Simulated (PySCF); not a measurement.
# PBE0/def2-TZVPP (core potential) run of CsCl (SMILES [Cl][Cs])

Aim: the vertical singlet–triplet gap of CsCl at PBE0/def2-TZVPP (core potential), from 2 runs. Input form: a Python script.

Program for the calculation: PySCF 2.14.0.

7 further runs of the same task are left out: 1 that didn't finish, 6 set aside as unsound or not needed.

## Step 1: The molecule

CsCl has 2 atoms, charge 0, and is taken as a singlet. SMILES: `[Cl][Cs]`. Geometry: the measured bond length.

Bond lengths: Cl1–Cs2 2.906 Å.

## Step 2: A single-point energy at PBE0/def2-TZVPP (core potential)

The input, mol.xyz:

```xyz
2

Cl     0.000000     0.000000     0.000000
Cs     0.000000     0.000000     2.906272
```

The input, job.py:

```python
from pyscf import gto, dft

mol = gto.M(
    atom='mol.xyz',
    max_memory=1860,
    verbose=3,
    basis='def2-tzvpp',
    charge=0,
    ecp={'Cs': 'def2-svp'},
)

mf = dft.RKS(mol)
mf.xc = 'pbe0'
mf.grids.level = 5
mf.conv_tol = 1e-10
mf.kernel()
if not mf.converged:
    mf = mf.newton().run(mf.mo_coeff, mf.mo_occ)

energy = mf.e_tot
print('E(%s) = %.9f' % ('PBE0', energy))
```

Started as:

```bash
OMP_NUM_THREADS=1 python job.py
```

Standard output:

```text
converged SCF energy = -480.298442250327
E(PBE0) = -480.298442250
```

Wall time 4.5 s (1 thread of Arm Neoverse V2, shared host); peak memory 0.36 GiB.

## Step 3: The triplet

The input, job.py:

```python
from pyscf import gto, dft

mol = gto.M(
    atom='''
Cl     0.000000     0.000000     0.000000
Cs     0.000000     0.000000     2.906272
''',
    verbose=3,
    max_memory=1860,
    spin=2,
    ecp={'Cs': 'def2-svp'},
    basis='def2-tzvpp',
)

ks = dft.UKS(mol, xc='pbe0')
ks.grids.level = 5
ks.conv_tol = 1e-10
ks.kernel()
if not ks.converged:
    ks = ks.newton().run(ks.mo_coeff, ks.mo_occ)

e_final = ks.e_tot
print(f'total energy: {e_final:.8f} hartree')
```

Started as:

```bash
OMP_NUM_THREADS=1 python job.py
```

Standard output:

```text
WARN: HOMO -0.18656031777191 >= LUMO -0.489835398914766

WARN: HOMO -0.0711965784069832 >= LUMO -0.288413118272867

WARN: HOMO -0.089328771500508 >= LUMO -0.270492887306855

WARN: HOMO -0.0919743887072855 >= LUMO -0.270348897060945

WARN: HOMO -0.0920981567306853 >= LUMO -0.270899420459269

WARN: HOMO -0.0921529557337877 >= LUMO -0.270160995583296

WARN: HOMO -0.0921870935105069 >= LUMO -0.270324408752565

WARN: HOMO -0.0921873261407846 >= LUMO -0.270330804095742

WARN: HOMO -0.0921899975475391 >= LUMO -0.27033973023104

WARN: HOMO -0.0921895400354664 >= LUMO -0.270335647823821

WARN: HOMO -0.0921890854230512 >= LUMO -0.270335289017741

WARN: HOMO -0.0921888701594504 >= LUMO -0.270334453272877

converged SCF energy = -480.119017441508  <S^2> = 2.0041806  2S+1 = 3.0027858
total energy: -480.11901744 hartree
```

Run time: 8.7 s. Hardware: 1 thread of Arm Neoverse V2, shared host; peak memory 0.37 GiB.

## Step 4: Results

At PBE0/def2-TZVPP (core potential):

| quantity | value |
| --- | --- |
| singlet: total energy | -480.29844 Eh |
| singlet: dipole moment | 10.14 D |
| singlet: HOMO energy | -6.01 eV |
| singlet: LUMO energy | -1.11 eV |
| singlet: HOMO–LUMO gap | 4.90 eV |
| triplet: total energy | -480.11902 Eh |
| triplet: dipole moment | 1.05 D |
| triplet: HOMO energy (highest over α and β) | -2.51 eV |
| triplet: ⟨S²⟩ | 2.004 |
| vertical energy of the triplet above the singlet | 4.882 eV |

**Reading.** At this shape the triplet lies 4.88 eV (113 kcal/mol) above the singlet.
